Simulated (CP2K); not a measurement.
# A workflow on ScCl3 (SMILES [Cl][Sc]([Cl])[Cl]), part 4 of 4

CP2K 2026.2. The steps go on from the part before.

**7. Energy and gradient at GFN2-xTB (run 6)**

molecule.inp reads:

```
&FORCE_EVAL
    METHOD QUICKSTEP
    &DFT
        CHARGE 0
        MULTIPLICITY 1
        &QS
            METHOD XTB
            EPS_DEFAULT 1.0E-10
            &XTB
                GFN_TYPE TBLITE
                &TBLITE
                    METHOD GFN2
                &END
                CHECK_ATOMIC_CHARGES F
            &END
        &END
        &POISSON
            PERIODIC NONE
            POISSON_SOLVER ANALYTIC
        &END
        &SCF
            SCF_GUESS ATOMIC
            EPS_SCF 1.0E-06
            MAX_SCF 150
            ADDED_MOS 4
            &DIAGONALIZATION
                ALGORITHM STANDARD
            &END
            &MIXING
                METHOD DIRECT_P_MIXING
                ALPHA 0.4
            &END
            &SMEAR ON
                METHOD FERMI_DIRAC
                ELECTRONIC_TEMPERATURE [K] 300
            &END
        &END
        &PRINT
            &MOMENTS
                PERIODIC F
                REFERENCE COM
                MAX_MOMENT 1
            &END
            &MO ON
                ENERGIES T
                OCCUPATION_NUMBERS T
                NDIGITS 6
                &EACH
                    QS_SCF 0
                &END
                ADD_LAST NUMERIC
            &END
            &HIRSHFELD OFF
            &END
        &END
    &END
    &SUBSYS
        &CELL
            ABC [angstrom] 18.7 22.3 20
            PERIODIC NONE
        &END
        &COORD
            SCALED T
            Cl   0.50934701   0.60206850   0.60116955
            Sc   0.45225556   0.56885908   0.50928055
            Cl   0.57094818   0.35927590   0.39883045
            Cl   0.42905182   0.64072410   0.43332755
        &END
    &END
    &PRINT
        &FORCES ON
        &END
    &END
&END
&GLOBAL
    PROJECT_NAME molecule
    RUN_TYPE ENERGY_FORCE
    PRINT_LEVEL MEDIUM
&END
```

Started as:

```bash
$ OMP_NUM_THREADS=1 cp2k.psmp -i molecule.inp -o molecule.out
```

Output:

```text
CP2K| version string:                                       CP2K version 2026.2
 CP2K| Input file name                                              molecule.inp

 GLOBAL| Basis set file name                                           BASIS_SET
 GLOBAL| Potential file name                                           POTENTIAL
 GLOBAL| Coordinate file name                                      __STD_INPUT__
 GLOBAL| Method name                                                        CP2K
 GLOBAL| Project name                                                   molecule
 GLOBAL| Run type                                                   ENERGY_FORCE
 GLOBAL| FFT library                                                       FFTW3
 GLOBAL| Diagonalization library                                       ScaLAPACK
 GLOBAL| Global print level                                               MEDIUM
 GLOBAL| Total number of message passing processes                             1
 GLOBAL| Number of threads for this process                                    1
 GLOBAL| CPU model name                          AMD EPYC 9R45 96-Core Processor

 CELL| Volume [angstrom^3]:                                          8340.200000
 CELL| Vector a [angstrom]:      18.700     0.000     0.000   |a| =    18.700000
 CELL| Vector b [angstrom]:       0.000    22.300     0.000   |b| =    22.300000
 CELL| Vector c [angstrom]:       0.000     0.000    20.000   |c| =    20.000000
 CELL| Angle (b,c), alpha [degree]:                                    90.000000
 CELL| Angle (a,c), beta  [degree]:                                    90.000000
 CELL| Angle (a,b), gamma [degree]:                                    90.000000
 CELL| Numerically orthorhombic:                                             YES
 CELL| Periodicity                                                          NONE

 GENERATE|  Preliminary Number of Bonds generated:                             0
 GENERATE|  Achieved consistency in connectivity generation.

                  #####   #####        #     #   #     #       #
                 #     # #     #      #    ##### #     #   # #####  ####
                 #     # #           #       #   ###   #       #   #    #
                 #     #  #####     #        #   #  #  #   #   #   ######
                 #   # #       #   #         #   #   # #   #   #   #
                 #    #  #     #  #          #   #  #  # # #   #    #   #
                  #### #  #####  #           #   ###   ##  #   #     ###

                                   GFN2-xTB
                                 Version 0.0

 xTB| Parameter file                                             xTB1_parameters
 xTB| Basis expansion STO-NG                                                   6
 xTB| Basis expansion STO-NG for Hydrogen                                      4
 xTB| Repulsive pair potential accuracy                               0.1000E-09
 xTB| Repulsive enhancement factor                                      0.000000
 xTB| Halogen interaction potential                                            T
 xTB| Halogen interaction potential cutoff radius                         20.000
 xTB| Nonbonded interactions                                                   F
 xTB| vdW potential type:                                              DFTD3(BJ)
 xTB| D3 Dispersion: Parameter                                         dftd3.dat
 xTB| Huckel constants ks kp kd                        1.850     2.250     2.000
 xTB| Huckel constants ksp k2sh                                  2.080     2.850
 xTB| Mataga-Nishimoto exponent                                            2.000
 xTB| Repulsion potential exponent                                         1.500
 xTB| Coordination number scaling kcn(s) kcn(p) kc     0.006    -0.003    -0.005
 xTB| Electronegativity scaling                                           -0.007
 xTB| Halogen potential scaling kxr kx2                          1.300     0.440
 xTB| SCC mixer:                                                       AUTO
 xTB| tblite accuracy:                                                 1.000E+00
 xTB| tblite SCC mixer damping:                                            0.400
 xTB| tblite SCC mixer iterations:                                           250
 xTB| tblite SCC mixer memory:                                               250
 xTB| tblite SCC mixer solver:                                         GVD
 xTB| tblite SCC mixer omega0:                                         1.000E-02
 xTB| tblite SCC mixer min weight:                                     1.000E+00
 xTB| tblite SCC mixer max weight:                                     1.000E+05
 xTB| tblite SCC mixer weight factor:                                  1.000E-02

 ATOMIC KIND INFORMATION

  1. Atomic kind: Cl                                    Number of atoms:       3

     Orbital Basis Set                                                 Cl_STO-4G

       Number of orbital shell sets:                                           3
       Number of orbital shells:                                               3
       Number of primitive Cartesian functions:                               11
       Number of Cartesian basis functions:                                   10
       Number of spherical basis functions:                                    9
       Norm type:                                                              3

     AE Potential information for                                       Chlorine
       Gaussian exponent of the core charge distribution:               2.040608
       Electronic configuration (s p d ...):                       2   5   0   0

[... 85 lines left out ...]
  Step     Update method      Time    Convergence         Total energy    Change
[... 103 lines left out ...]
   103 TBLite/Diag 0.40E+00    0.0     0.07966131       -14.6516662472  2.73E-03
   104 TBLite/Diag 0.40E+00    0.0     0.15750261       -14.5632656668  8.84E-02
   105 TBLite/Diag 0.40E+00    0.0     0.30076016       -14.0696730019  4.94E-01
   106 TBLite/Diag 0.40E+00    0.0     0.50546666       -11.9292346500  2.14E+00
   107 TBLite/Diag 0.40E+00    0.0     1.24373012       -14.5159832926 -2.59E+00
   108 TBLite/Diag 0.40E+00    0.0     0.04043555       -14.5303526665 -1.44E-02
   109 TBLite/Diag 0.40E+00    0.0     0.01814969       -14.5361885125 -5.84E-03
   110 TBLite/Diag 0.40E+00    0.0     0.01161378       -14.5398128386 -3.62E-03
   111 TBLite/Diag 0.40E+00    0.0     0.01456449       -14.5448215154 -5.01E-03
   112 TBLite/Diag 0.40E+00    0.0     0.02930772       -14.5623945864 -1.76E-02
   113 TBLite/Diag 0.40E+00    0.0     0.04027549       -14.5958816676 -3.35E-02
   114 TBLite/Diag 0.40E+00    0.0     0.02510588       -14.6128826486 -1.70E-02
   115 TBLite/Diag 0.40E+00    0.0     0.02629231       -14.6274643334 -1.46E-02
   116 TBLite/Diag 0.40E+00    0.0     0.09922839       -14.6558919212 -2.84E-02
   117 TBLite/Diag 0.40E+00    0.0     0.22132771       -14.5635121920  9.24E-02
   118 TBLite/Diag 0.40E+00    0.0     0.64227780       -12.8324783928  1.73E+00
   119 TBLite/Diag 0.40E+00    0.0     1.07757372       -14.5178786415 -1.69E+00
   120 TBLite/Diag 0.40E+00    0.0     1.99660156        -3.6784414647  1.08E+01
   121 TBLite/Diag 0.40E+00    0.0     1.99748008       -14.5094154012 -1.08E+01
   122 TBLite/Diag 0.40E+00    0.0     0.04249212       -14.5203566324 -1.09E-02
   123 TBLite/Diag 0.40E+00    0.0     0.01330806       -14.5174421598  2.91E-03
   124 TBLite/Diag 0.40E+00    0.0     0.01920263       -14.5237355036 -6.29E-03
   125 TBLite/Diag 0.40E+00    0.0     0.01880629       -14.5305750593 -6.84E-03
   126 TBLite/Diag 0.40E+00    0.0     0.01249246       -14.5339649862 -3.39E-03
   127 TBLite/Diag 0.40E+00    0.0     0.02630537       -14.5398659858 -5.90E-03
   128 TBLite/Diag 0.40E+00    0.0     0.23734792       -14.6568802006 -1.17E-01
   129 TBLite/Diag 0.40E+00    0.0     0.14961938       -14.6140957890  4.28E-02
   130 TBLite/Diag 0.40E+00    0.0     0.48276763       -14.3883182797  2.26E-01
   131 TBLite/Diag 0.40E+00    0.0     0.57152950       -14.5371264374 -1.49E-01
   132 TBLite/Diag 0.40E+00    0.0     1.10628931       -12.6796909119  1.86E+00
   133 TBLite/Diag 0.40E+00    0.0     1.10914038       -14.5061157842 -1.83E+00
   134 TBLite/Diag 0.40E+00    0.0     1.92220019        -4.9299464190  9.58E+00
   135 TBLite/Diag 0.40E+00    0.0     1.92270674       -14.4930780464 -9.56E+00
   136 TBLite/Diag 0.40E+00    0.0     0.07201165       -14.5148902213 -2.18E-02
   137 TBLite/Diag 0.40E+00    0.0     0.02727203       -14.5233197073 -8.43E-03
   138 TBLite/Diag 0.40E+00    0.0     0.02388277       -14.5318723977 -8.55E-03
   139 TBLite/Diag 0.40E+00    0.0     0.03440542       -14.5401358415 -8.26E-03
   140 TBLite/Diag 0.40E+00    0.0     0.24593893       -14.6564986797 -1.16E-01
   141 TBLite/Diag 0.40E+00    0.0     0.16480374       -14.6101584100  4.63E-02
   142 TBLite/Diag 0.40E+00    0.0     0.45249376       -14.4433962640  1.67E-01
   143 TBLite/Diag 0.40E+00    0.0     0.53421292       -14.5385897169 -9.52E-02
   144 TBLite/Diag 0.40E+00    0.0     0.88281582       -13.6290255961  9.10E-01
   145 TBLite/Diag 0.40E+00    0.0     0.88433823       -14.5283428655 -8.99E-01
   146 TBLite/Diag 0.40E+00    0.0     1.99627825        -3.6584824660  1.09E+01
   147 TBLite/Diag 0.40E+00    0.0     1.99843958       -14.5016583145 -1.08E+01
   148 TBLite/Diag 0.40E+00    0.0     0.04412755       -14.5107049448 -9.05E-03
   149 TBLite/Diag 0.40E+00    0.0     0.02738077       -14.5201456579 -9.44E-03
   150 TBLite/Diag 0.40E+00    0.0     0.02427286       -14.5292018212 -9.06E-03

  Leaving inner SCF loop after reaching   150 steps.

  Core Hamiltonian energy:                                    -14.90155648753075
  Repulsive potential energy:                                   0.01548770508121
  Electrostatic energy:                                         0.35913519974387
  Self-consistent dispersion energy:                           -0.00227195275633
  Non-self consistent dispersion energy:                        0.00000371438054
  Correction for halogen bonding:                               0.00000000000000
  Electronic entropic energy:                                  -0.00000000006991
  Fermi energy:                                                -0.38524037464142

  Total energy:                                               -14.52920182115137
  Total energy (extrapolated to T->0):                        -14.52920182111642

 *******************************************************************************
 *   ___                                                                       *
 *  /   \                                                                      *
 * [ABORT]                                                                     *
 *  \___/     SCF run NOT converged. To continue the calculation regardless,   *
 *    |             please set the keyword IGNORE_CONVERGENCE_FAILURE.         *
 *  O/|                                                                        *
 * /| |                                                                        *
 * / \                                                            qs_scf.F:702 *
 *******************************************************************************

 ===== Routine Calling Stack =====

            4 scf_env_do_scf
            3 qs_energies
            2 qs_forces
            1 CP2K
```

Run time: 1 s. Hardware: 1 thread of AMD EPYC 9R45 (Zen 5), shared host; peak memory 0.18 GiB.

The run stopped without converging.

**8. Outcome**

What follows sums up all 4 parts.

| quantity | value |
| --- | --- |
| run 1, GFN2-xTB: total energy | -14.78828 Eh |
| run 1, GFN2-xTB: dipole moment (from atomic charges alone) | 2.41 D |
| run 1, GFN2-xTB: HOMO energy | -12.55 eV |
| run 1, GFN2-xTB: LUMO energy | -10.55 eV |
| run 1, GFN2-xTB: HOMO–LUMO gap | 1.99 eV |
| run 1, GFN2-xTB: largest force on an atom | 0.002 eV/Å |
| run 2, GFN2-xTB: total energy | -14.75896 Eh |
| run 2, GFN2-xTB: dipole moment (from atomic charges alone) | 2.80 D |
| run 2, GFN2-xTB: HOMO energy | -11.77 eV |
| run 2, GFN2-xTB: LUMO energy | -10.60 eV |
| run 2, GFN2-xTB: HOMO–LUMO gap | 1.18 eV |
| run 2, GFN2-xTB: largest force on an atom | 1.709 eV/Å |
| run 3, GFN2-xTB: total energy | -14.72147 Eh |
| run 3, GFN2-xTB: dipole moment (from atomic charges alone) | 3.49 D |
| run 3, GFN2-xTB: HOMO energy | -11.16 eV |
| run 3, GFN2-xTB: LUMO energy | -10.51 eV |
| run 3, GFN2-xTB: HOMO–LUMO gap | 0.65 eV |
| run 3, GFN2-xTB: largest force on an atom | 2.028 eV/Å |
| run 4, GFN2-xTB | no result (not converged) |
| run 5, GFN2-xTB | no result (not converged) |
| run 6, GFN2-xTB | no result (not converged) |

**Reading.** The dipole (run 1, GFN2-xTB) comes from point charges on the atoms alone, without atomic dipoles, so it is partial. The dipole (run 2, GFN2-xTB) comes from point charges on the atoms alone, without atomic dipoles, so it is partial. The dipole (run 3, GFN2-xTB) comes from point charges on the atoms alone, without atomic dipoles, so it is partial. 3 of the 6 runs did not end normally.
